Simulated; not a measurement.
# Ga2N: a trial structure relaxed

Where does this trial cell of Ga2N go when cell and atoms are let free?

Method: DFT PBE, scalar-relativistic, plane waves, PAW.

## (1) Starting point

It takes space group Fd-3m (No. 227, cubic). The conventional cell has a = 7.128 Å, b = 7.128 Å, c = 7.128 Å, α = 90.00°, β = 90.00°, γ = 90.00°. Around Ga (site symmetry -3m) lie 6 Ga at 2.52 Å and 6 N at 2.96 Å. Around N (site symmetry -43m) lie 12 Ga at 2.96 Å.

As a file:

```
Ga N
1.0
     0.00000    3.56388    3.56388
     3.56388    0.00000    3.56388
     3.56388    3.56388    0.00000
Ga N
4 2
Direct
  0.12500 0.12500 0.12500
  0.62500 0.12500 0.12500
  0.12500 0.12500 0.62500
  0.12500 0.62500 0.12500
  0.50000 0.50000 0.50000
  0.75000 0.75000 0.75000
```

Recipe of the guess: species swapped into a database cell of LaIr2 (Fd-3m, No. 227), with N on the La sites and Ga on the Ir sites. The dimensions are guesses.

## (2) A first look at the guess

Contents of input.yaml:

```yaml
crystal:
  lattice:
    - [0.0, 3.56388493, 3.56388493]
    - [3.56388493, 0.0, 3.56388493]
    - [3.56388493, 3.56388493, 0.0]
  atoms:
    - { symbol: Ga, position: [0.125, 0.125, 0.125] }
    - { symbol: Ga, position: [0.625, 0.125, 0.125] }
    - { symbol: Ga, position: [0.125, 0.125, 0.625] }
    - { symbol: Ga, position: [0.125, 0.625, 0.125] }
    - { symbol: "N", position: [0.5, 0.5, 0.5] }
    - { symbol: "N", position: [0.75, 0.75, 0.75] }
basis:
  ecutwfc: 420
kpoints:
  mp_grid: { grid: [4, 4, 4] }
hamiltonian:
  xc: pbe
scf:
  occupations: { method: gaussian, width: 0.1 }
  lower_state_search: "off"
output:
  forces: true
  stress: true
  eigenvalues: true
```

Command:

```bash
dft run input.yaml --threads 1 --pin off --max-ram 2560MiB --backend cpu --events-out ev --progress --plain --runs-dir out
```

What it wrote (excerpt; [...] marks lines left out):

```text
Warning: RAYON_NUM_THREADS=1 ignored (pool sized by the plan → 1); use --threads N
[...]
Pseudopotentials: kind: paw
Pseudopotential: Ga, paw, valence charge 13, recommended cutoff 420 eV (normal), Ga.paw
Pseudopotential: N, paw, valence charge 5, recommended cutoff 420 eV (normal), N.paw
Functional definition: PBE
[...]
Crystal: 6 atoms, lattice volume = 90.532 Å³
Basis set: ecut = 420 eV, 1807 PW (Γ), exchange–correlation on 72×72×72 points (8 copies of the dense FFT grid, shifted against one another)
Bands: 38, of which v1, the nominal top of the filled ones, is band 31 counted from 1 (30 counted from 0)
Symmetry: 48 space group operations
Space group: Fd-3m (ITA 227), of the structure as read, at distance tolerance 4.5e-5 Å
[...]
SCF converged after 7 iterations
Free energy (F): -15889.976310 eV
[...]
E sigma→0 (E₀):  -15889.953259 eV
Entropy (-TS):   -0.046103 eV (-7.684 meV/atom)
Fermi energy:    8.772337 eV
[...]
--- Forces (eV/Å), atoms counted from 1 ---
  atom   1  Ga     0.00000000     0.00000000     0.00000000
  atom   2  Ga     0.00000000     0.00000000     0.00000000
  atom   3  Ga    -0.00000000     0.00000000    -0.00000000
  atom   4  Ga    -0.00000000    -0.00000000     0.00000000
  atom   5  N      0.00000000    -0.00000000     0.00000000
  atom   6  N      0.00000000     0.00000000     0.00000000
[...]
--- Stress (GPa, compression-positive) ---
        3.045817      -0.000000      -0.000000
       -0.000000       3.045817       0.000000
        0.000000       0.000000       3.045817
  P = ⅓ Tr σ = 3.0458 GPa (30.458 kbar)
--- Band table (eV; the first three rows and the last of 8) ---
[...]
```

Run time: 2 s. Hardware: 1 thread of Arm Neoverse V1, shared host; peak memory 0.33 GiB.

From the probe: pressure 3.0 GPa, largest force 0.00 eV/Å, gap on this mesh none (metal). A guess like this is first relaxed loosely on the coarse mesh.

## (3) Spin check on a coarse mesh

input.yaml: that of step 2 with these lines changed.

```diff
@@ -10,4 +10,4 @@
     - { symbol: Ga, position: [0.125, 0.625, 0.125] }
-    - { symbol: "N", position: [0.5, 0.5, 0.5] }
-    - { symbol: "N", position: [0.75, 0.75, 0.75] }
+    - { symbol: "N", position: [0.5, 0.5, 0.5], spin: 1.0 }
+    - { symbol: "N", position: [0.75, 0.75, 0.75], spin: 1.0 }
 basis:
@@ -25 +25,4 @@
   eigenvalues: true
+  populations: true
+magnetization:
+  spin_polarized: true
```

Command:

```bash
dft run input.yaml --threads 1 --pin off --max-ram 2560MiB --backend cpu --events-out ev --progress --plain --runs-dir out
```

What it wrote (excerpt; [...] marks lines left out):

```text
[...]
SCF converged after 12 iterations
Magnetization: 2.5117 μB (32.2558 up, 29.7442 down)
Absolute magnetization: 2.9031 μB (∫|ρ↑−ρ↓|, with the PAW one-centre terms)
Spin contamination: 0.1706 ħ² per cell (⟨S²⟩ above its minimum at these occupations)
[...]
       -0.000000      -0.000000       7.863732
  P = ⅓ Tr σ = 7.8637 GPa (78.637 kbar)
--- Band table (eV; the first three rows and the last of 16) ---
[...]
--- Löwdin populations: 6 sites ---
  site symbol       q [e]    m [muB]
     0     Ga     12.7534    -0.0721
     1     Ga     12.7534    -0.0721
     2     Ga     12.7534    -0.0721
     3     Ga     12.7534    -0.0721
     4      N      5.3805     1.4024
     5      N      5.3805     1.4024
  spilling = 0.003633 (of n_electrons = 62.000000)
```

Run time: 5.9 s. Hardware: 1 thread of Arm Neoverse V1, shared host; peak memory 0.37 GiB.

Site by site:

```
atom  moment in the atom's sphere (μB)  Löwdin electrons
 Ga1                              0.00             12.75
 Ga2                              0.00             12.75
 Ga3                              0.00             12.75
 Ga4                              0.00             12.75
  N5                              1.31              5.38
  N6                              1.31              5.38
```

The Löwdin counts miss 0.23 of the 62 electrons, which the atomic orbitals do not span, so they are no charges.

The same cell is solved with trial moments on N. The largest site moment that stays is 1.31 μB and the cell's total 2.51 μB. The workflow keeps spin only above 0.25 μB on a site, so spin is kept from here on.

## (4) Coarse relaxation

input.yaml: that of step 3 with these lines changed.

```diff
@@ -28 +28,6 @@
   spin_polarized: true
+relax:
+  adjacent_minimum: "off"
+  f_tol: 0.04
+  max_steps: 70
+  cell: { stress_tol: 0.4 }
```

Command:

```bash
dft run input.yaml --threads 1 --pin off --max-ram 2560MiB --backend cpu --events-out ev --progress --plain --runs-dir out
```

What it wrote:

```text
Warning: RAYON_NUM_THREADS=1 ignored (pool sized by the plan → 1); use --threads N
Engine: dft, aarch64-unknown-linux-gnu
[... 4 set-up lines as earlier in the session ...]
  parameter kappa = 0.804
  parameter beta = 0.06672455060314922
  exchange = pbe_x(kappa = kappa, mu = beta*pi^2/3)
  correlation = pbe_c(beta = beta)
Crystal: 6 atoms, lattice volume = 90.532 Å³
Basis set: ecut = 420 eV, 1807 PW (Γ), exchange–correlation on 72×72×72 points (8 copies of the dense FFT grid, shifted against one another)
Bands: 39, of which v1, the nominal top of the filled ones, is band 31 counted from 1 (30 counted from 0)
[... 2 set-up lines as earlier in the session ...]
Magnetic group: BNS 227.128 (UNI 1630), of the structure as read, at distance tolerance 4.5e-5 Å
k-points: 8 of 64
Non-local potential: Ga, projectors of the file, l = 0: 2, l = 1: 2, l = 2: 3, l = 3: 1
Non-local potential: N, projectors of the file, l = 0: 2, l = 1: 2, l = 2: 1
PAW form: soft (Blöchl's): semilocal exchange-correlation on the pseudo side does not see the compensation charge
PAW one-centre angular grid: Ga, 590 points (default); XC on 64 Gauss nodes
PAW one-centre angular grid: N, 110 points (default); XC on 64 Gauss nodes
Starting moments: Σ|m| = 2 μB on 2 of 6 sites
Initial wavefunctions: pseudopotential atomic-orbital guess
Functional: x = pbe(κ = 0.804, μ = 0.2195149727645171), c = pbe(β = 0.06672455060314922)
SCF iter   1: F=—  HF=-15892.436657 eV  |F-HF|=—  |Δ(HF+E_count)|=         —  Δρ=5.06e-2 (↑5.06e-2 ↓4.76e-2)  dr2=1.64e1  dr2_m=8.29e-3  M=1.673 μB ∫|m|=2.061 μB  β_m=0.30  ethr=3.10e-3  ⟨swp⟩=5.4  Hψ=2165  notcnv=0
preconditioner: auto → Kerker (q_TF=auto, 2.561 Å⁻¹)  [metal: Δε(μ)=0.075 eV  Ē_g=15.325 eV  σ=0.100 eV  W_gap=0.38  n_scr=26 (ndim 8)  ℏωp=30.7 eV  f_vac=0.000  D(μ)=3.93/eV (n_scr^D=26)]
spin=Collinear: Kerker preconditioning applied to the charge; magnetization (m = ρ↑ − ρ↓) channel mixes plain (no charge-response kernel on spin).
SCF iter   2: F=—  HF=-15890.493572 eV  |F-HF|=—  |Δ(HF+E_count)|=    1.94e0  Δρ=1.86e-2 (↑1.03e-2 ↓1.86e-2)  dr2=1.39e0  dr2_m=4.48e-2  M=2.080 μB ∫|m|=2.337 μB  β_m=1.00  ethr=3.10e-3  ⟨swp⟩=2.4  Hψ=1028  notcnv=0  defer=31
preconditioner: auto → Resta (q_TF=auto, 2.561 Å⁻¹)  ε∞=5.3  [insulator: Δε(μ)=0.142 eV  Ē_g=14.885 eV  σ=0.100 eV  W_gap=0.64  n_scr=26 (ndim 8)  ℏωp=30.7 eV  f_vac=0.000  D(μ)=1.83/eV (n_scr^D=14)  ε∞_Penn≈5.3]
spin=Collinear: Resta preconditioning applied to the charge; magnetization (m = ρ↑ − ρ↓) channel mixes plain (no charge-response kernel on spin).
SCF iter   3: F=—  HF=-15890.333395 eV  |F-HF|=—  |Δ(HF+E_count)|=   1.60e-1  Δρ=9.86e-3 (↑9.86e-3 ↓8.11e-3)  dr2=3.12e-1  dr2_m=2.12e-2  M=2.222 μB ∫|m|=2.563 μB  β_m=1.00  ethr=2.24e-3  ⟨swp⟩=1.9  Hψ=742  notcnv=0  defer=33
SCF iter   4: F=—  HF=-15890.235475 eV  |F-HF|=—  |Δ(HF+E_count)|=   9.79e-2  Δρ=3.44e-3 (↑3.44e-3 ↓1.80e-3)  dr2=2.18e-2  dr2_m=2.80e-3  M=2.297 μB ∫|m|=2.653 μB  β_m=1.00  ethr=5.03e-4  ⟨swp⟩=2.2  Hψ=1145  notcnv=0  defer=35
SCF iter   5: F=—  HF=-15890.244893 eV  |F-HF|=—  |Δ(HF+E_count)|=   9.42e-3  Δρ=1.88e-3 (↑1.88e-3 ↓1.60e-3)  dr2=1.54e-3  dr2_m=1.88e-3  M=2.340 μB ∫|m|=2.719 μB  β_m=0.30  ethr=3.51e-5  ⟨swp⟩=2.5  Hψ=1153  notcnv=0  defer=35
Mixer restart at iter 5: flushing history
spin-set hold released at iteration 5 (site moments contracting): the magnetisation degrees of freedom join the quasi-Newton model from the next iteration; the mixer history was flushed
SCF iter   6: F=—  HF=-15890.254769 eV  |F-HF|=—  |Δ(HF+E_count)|=   9.88e-3  Δρ=1.80e-3 (↑1.80e-3 ↓1.61e-3)  dr2=1.08e-3  dr2_m=1.98e-3  M=2.360 μB ∫|m|=2.745 μB  β_m=0.65  ethr=2.49e-6  ⟨swp⟩=2.1  Hψ=782  notcnv=0  defer=35
SCF iter   7: F=—  HF=-15890.268204 eV  |F-HF|=—  |Δ(HF+E_count)|=   1.34e-2  Δρ=1.30e-3 (↑1.30e-3 ↓1.18e-3)  dr2=3.31e-4  dr2_m=1.24e-3  M=2.444 μB ∫|m|=2.856 μB  β_m=0.82  ethr=1.75e-6  ⟨swp⟩=2.5  Hψ=1119  notcnv=0  defer=35
SCF iter   8: F=—  HF=-15890.269235 eV  |F-HF|=—  |Δ(HF+E_count)|=   1.03e-3  Δρ=8.41e-4 (↑8.41e-4 ↓6.33e-4)  dr2=1.11e-4  dr2_m=4.14e-4  M=2.474 μB ∫|m|=2.895 μB  β_m=0.91  ethr=5.35e-7  ⟨swp⟩=2.0  Hψ=1093  notcnv=0  defer=35
SCF iter   9: F=—  HF=-15890.269743 eV  |F-HF|=—  |Δ(HF+E_count)|=   5.07e-4  Δρ=3.54e-4 (↑3.10e-4 ↓3.54e-4)  dr2=6.53e-4  dr2_m=1.06e-6  M=2.511 μB ∫|m|=2.948 μB  β_m=0.67  ethr=1.80e-7  ⟨swp⟩=2.4  Hψ=1115  notcnv=0  defer=35
SCF iter  10: F=—  HF=-15890.269637 eV  |F-HF|=—  |Δ(HF+E_count)|=   1.05e-4  Δρ=6.06e-5 (↑6.06e-5 ↓5.70e-5)  dr2=8.59e-6  dr2_m=5.05e-7  M=2.512 μB ∫|m|=2.949 μB  β_m=0.70  ethr=1.80e-7  ⟨swp⟩=2.0  Hψ=772  notcnv=0  defer=35
SCF iter  11: F=—  HF=-15890.269640 eV  |F-HF|=—  |Δ(HF+E_count)|=   3.04e-6  Δρ=1.70e-5 (↑1.70e-5 ↓1.45e-5)  dr2=4.73e-7  dr2_m=5.26e-8  M=2.512 μB ∫|m|=2.949 μB  β_m=0.85  ethr=1.39e-8  ⟨swp⟩=2.1  Hψ=723  notcnv=0  defer=35
iter 12 did not close the SCF: its close was put off until two iterations running show no level that it waits for move by more than its bar (scf_convergence_deferred on its scf_iter line)
SCF iter  12: F=-15890.269641 eV  HF=-15890.269641 eV  |F-HF|=1.84e-8  |Δ(HF+E_count)|=   5.54e-7  Δρ=3.72e-6 (↑3.38e-6 ↓3.72e-6)  dr2=3.10e-8  dr2_m=2.03e-9  M=2.512 μB ∫|m|=2.950 μB  β_m=0.93  ethr=1.61e-10  ⟨swp⟩=9.4  Hψ=2951  notcnv=0
iter 13 did not close the SCF: its close was put off until two iterations running show no level that it waits for move by more than its bar (scf_convergence_deferred on its scf_iter line)
SCF iter  13: F=-15890.269641 eV  HF=-15890.269641 eV  |F-HF|=4.66e-10  |Δ(HF+E_count)|=   2.43e-8  Δρ=5.75e-7 (↑5.27e-7 ↓5.75e-7)  dr2=5.52e-10  dr2_m=1.85e-11  M=2.512 μB ∫|m|=2.950 μB  β_m=0.96  ethr=5.01e-11  ⟨swp⟩=2.0  Hψ=1785  notcnv=0
SCF iter  14: F=-15890.269641 eV  HF=-15890.269641 eV  |F-HF|=2.36e-11  |Δ(HF+E_count)|=  6.58e-10  Δρ=2.20e-7 (↑2.20e-7 ↓1.35e-7)  dr2=5.55e-11  dr2_m=1.84e-11  M=2.512 μB ∫|m|=2.950 μB  ethr=1.00e-12  ⟨swp⟩=1.0  Hψ=1752  notcnv=0
SCF 1 converged in 14 iterations: F = -15890.269641 eV  dr2 = 5.55e-11
relax step   1: F+E_penalty+E_count = -15890.26964076 eV  Δ(F+E_penalty+E_count) = +0.000e0 eV  max|allowed force component| = 8.095e-18 eV/Å  Δτ_max = 0.0000 Å  P = +7.864 GPa  Ω = 90.532 Å³  (14 SCF iters, dr2 threshold 1.00e-7 eV, accepted)
[... 18 lines left out ...]
relax step   2: F+E_penalty+E_count = -15890.48801380 eV  Δ(F+E_penalty+E_count) = -2.184e-1 eV  max|allowed force component| = 4.163e-17 eV/Å  Δτ_max = 0.0000 Å  P = +2.527 GPa  Ω = 97.780 Å³  energy of the carried Pulay correction = -1.071e-2 eV  (8 SCF iters, dr2 threshold 6.00e-7 eV, accepted)
[... 14 lines left out ...]
relax step   3: F+E_penalty+E_count = -15890.51723837 eV  Δ(F+E_penalty+E_count) = -2.922e-2 eV  max|allowed force component| = 3.238e-17 eV/Å  Δτ_max = 0.0000 Å  P = +0.426 GPa  Ω = 101.630 Å³  energy of the carried Pulay correction = -1.607e-2 eV  (8 SCF iters, dr2 threshold 6.00e-7 eV, accepted)
[... 12 lines left out ...]
relax step   4: F+E_penalty+E_count = -15890.51728550 eV  Δ(F+E_penalty+E_count) = -4.713e-5 eV  max|allowed force component| = 1.927e-17 eV/Å  Δτ_max = 0.0000 Å  P = +0.031 GPa  Ω = 102.446 Å³  energy of the carried Pulay correction = -1.718e-2 eV  (7 SCF iters, dr2 threshold 4.53e-7 eV, accepted)
[... 12 lines left out ...]
relax step   5: F+E_penalty+E_count = -15890.54471512 eV  Δ(F+E_penalty+E_count) = -2.743e-2 eV  max|allowed force component| = 2.621e-17 eV/Å  Δτ_max = 0.0000 Å  P = +0.352 GPa  Ω = 102.446 Å³  stress off target by 3.52e-1 GPa  SCF on the basis re-selected at this cell (its energy is not comparable with the rows above)  (7 SCF iters)
basis re-selected at this cell: Δ(F+E_penalty+E_count) = -2.743e-2 eV, ΔP = +0.321 GPa vs the last step (what re-selecting the basis moved, of the pressure what is left beyond the Pulay correction that the steps carried, after the strain that the cell walked since its last selection, with what the two solves' SCF thresholds leave and, on support functions, any second-order correction that the steps lacked; it is no measure of the basis error at this ecutwfc). This SCF's stress stands 3.52e-1 GPa from its target on what of the cell is left free (relax.cell.stress_tol is 4.00e-1 GPa) and its largest allowed force component is 2.62e-17 eV/Å (relax.f_tol is 4.00e-2 eV/Å): within both
SCF converged after 7 iterations
Magnetization: 2.7092 μB (32.3546 up, 29.6454 down)
Absolute magnetization: 3.5060 μB (∫|ρ↑−ρ↓|, with the PAW one-centre terms)
Spin contamination: 0.2801 ħ² per cell (⟨S²⟩ above its minimum at these occupations)
Per-site moments (μB) at R_I (Å): [(-0.03116986940491478, 1.08325569395424), (-0.031169869404915385, 1.08325569395424), (-0.031169869404915153, 1.08325569395424), (-0.031169869404915555, 1.08325569395424), (1.5228522598236929, 1.270229894710358), (1.5228522598236924, 1.270229894710358)]
Free energy (F): -15890.544715 eV
Harris-Foulkes:  -15890.544715 eV  (|F-HF|=2.31e-10)
Internal energy: -15890.524752 eV  (E = F + TS)
E sigma→0 (E₀):  -15890.534734 eV
Entropy (-TS):   -0.019963 eV (-3.327 meV/atom)
Fermi energy:    7.373978 eV
--- Per-component energies (eV) ---
  E_band       = -256.924621
  E_kinetic    = 697.153846
  E_local      = -8365.816146  (includes V_loc(G=0)·N_el)
  E_nonlocal   = 1782.681480
  E_hartree    = 3829.081412
  E_xc         = -391.814488
  E_vxc        = -376.890935  (∫ρ·V_xc dr)
  E_paw        = -8190.692732  (= ΣΔE_a)
  E_vpaw       = -1652.214763  (= ΣTr[D̂ρ^β])
  E_aug_tail   = -0.000380  (compensation charges beyond the density's cutoff)
  E_ewald      = -5251.117744
  E_smearing   = -0.019963  (= −TS)
  E_closure    = -0.000000  (closes the sum)
  Σ components = -15890.544715   (vs F -15890.544715, Δ=0.00e0)
--- Forces (eV/Å), atoms counted from 1 ---
  atom   1  Ga     0.00000000    -0.00000000    -0.00000000
  atom   2  Ga     0.00000000     0.00000000     0.00000000
  atom   3  Ga     0.00000000    -0.00000000     0.00000000
  atom   4  Ga     0.00000000     0.00000000     0.00000000
  atom   5  N     -0.00000000    -0.00000000    -0.00000000
  atom   6  N      0.00000000     0.00000000     0.00000000
  max |Σ_I F_I| component: 9.25e-18 eV/Å
--- Stress (GPa, compression-positive) ---
        0.352292       0.000000      -0.000000
        0.000000       0.352292       0.000000
       -0.000000       0.000000       0.352292
  P = ⅓ Tr σ = 0.3523 GPa (3.523 kbar)
--- Band table (eV; the first three rows and the last of 16) ---
  k-point 0 ↑: bands = ["-8.2441", "-7.9632", "-7.9632", "-7.9632", "-7.9075", "-7.9075", "-7.6898", "-7.6898", "-7.6898", "-7.4955", "-7.4955", "-7.4955", "-7.4752", "-7.4752", "-7.4376", "-7.4376", "-7.4376", "-7.2798", "-7.2798", "-7.2798", "-6.6548", "-5.5636", "-1.8070", "3.0431", "4.3702", "4.3702", "4.3702", "4.5499", "4.5499", "4.5499", "5.6960", "5.6960", "5.6960", "8.6226", "8.6226", "8.6226", "8.7214", "8.7214", "14.9546"]
[... 3 lines left out ...]
--- Relaxed structure (4 steps of the walk, 4 accepted, 1 SCFs on fresh bases) ---
  F+E_penalty+E_count = -15890.54471512 eV   max|allowed force component| = 2.621e-17 eV/Å   (the final SCF, on the basis selected at the relaxed cell)
  cell:  # Å, volume = 102.4463 Å³
    - [4.203681927138861e-34, 3.7138300458374904, 3.7138300458374904]
    - [3.7138300458374904, 2.786531580489776e-34, 3.7138300458374904]
    - [3.7138300458374904, 3.7138300458374904, -2.1177640011722294e-34]
  atoms:
    - { symbol: Ga, position: [0.125, 0.125, 0.125] }
    - { symbol: Ga, position: [0.6249999999999999, 0.125, 0.125] }
    - { symbol: Ga, position: [0.125, 0.125, 0.6249999999999999] }
    - { symbol: Ga, position: [0.125, 0.6249999999999999, 0.125] }
    - { symbol: N, position: [0.5, 0.5, 0.5] }
    - { symbol: N, position: [0.7499999999999999, 0.7499999999999999, 0.7499999999999999] }
--- Löwdin populations: 6 sites ---
  site symbol       q [e]    m [muB]
     0     Ga     12.7784    -0.1360
     1     Ga     12.7784    -0.1360
     2     Ga     12.7784    -0.1360
     3     Ga     12.7784    -0.1360
     4      N      5.3442     1.6313
     5      N      5.3442     1.6313
  spilling = 0.003192 (of n_electrons = 62.000000)
```

Run time: 25 s. Hardware: 1 thread of Arm Neoverse V1, shared host; peak memory 0.38 GiB.

Relaxation path:

| step | energy from step 1 (eV/cell) | largest force component (eV/Å) | pressure (GPa) | volume (Å³) |
| --- | --- | --- | --- | --- |
| 1 | 0.0000 | 0.0000 | 7.86 | 90.53 |
| 2 | -0.2184 | 0.0000 | 2.53 | 97.78 |
| 3 | -0.2476 | 0.0000 | 0.43 | 101.63 |
| 4 | -0.2476 | 0.0000 | 0.03 | 102.45 |
| 5 | -0.2751 | 0.0000 | 0.35 | 102.45 |

Step 1 is the start. Step 5 repeats the geometry before it on a plane-wave basis chosen anew for that cell, so its energy need not be comparable with the rows above.

Lengths and angles in the start's conventional setting:

|  | before | after | change |
| --- | --- | --- | --- |
| a (Å) | 7.128 | 7.428 | +4.2 % |
| b (Å) | 7.128 | 7.428 | +4.2 % |
| c (Å) | 7.128 | 7.428 | +4.2 % |
| volume (Å³/atom) | 15.09 | 17.07 | +13.2 % |
| shortest distance (Å) | 2.520 | 2.626 | +4.2 % |
| space group (0.01 Å) | Fd-3m | Fd-3m | same |

Forces and stress were held to the start's 48 operations: a distortion of lower symmetry was not tested.

By site:

```
atom  moment in the atom's sphere (μB)  Löwdin electrons
 Ga1                             -0.03             12.78
 Ga2                             -0.03             12.78
 Ga3                             -0.03             12.78
 Ga4                             -0.03             12.78
  N5                              1.52              5.34
  N6                              1.52              5.34
```

The Löwdin counts miss 0.20 of the 62 electrons, which the atomic orbitals do not span, so they are no charges.

(Continued in part 2 of 3.)
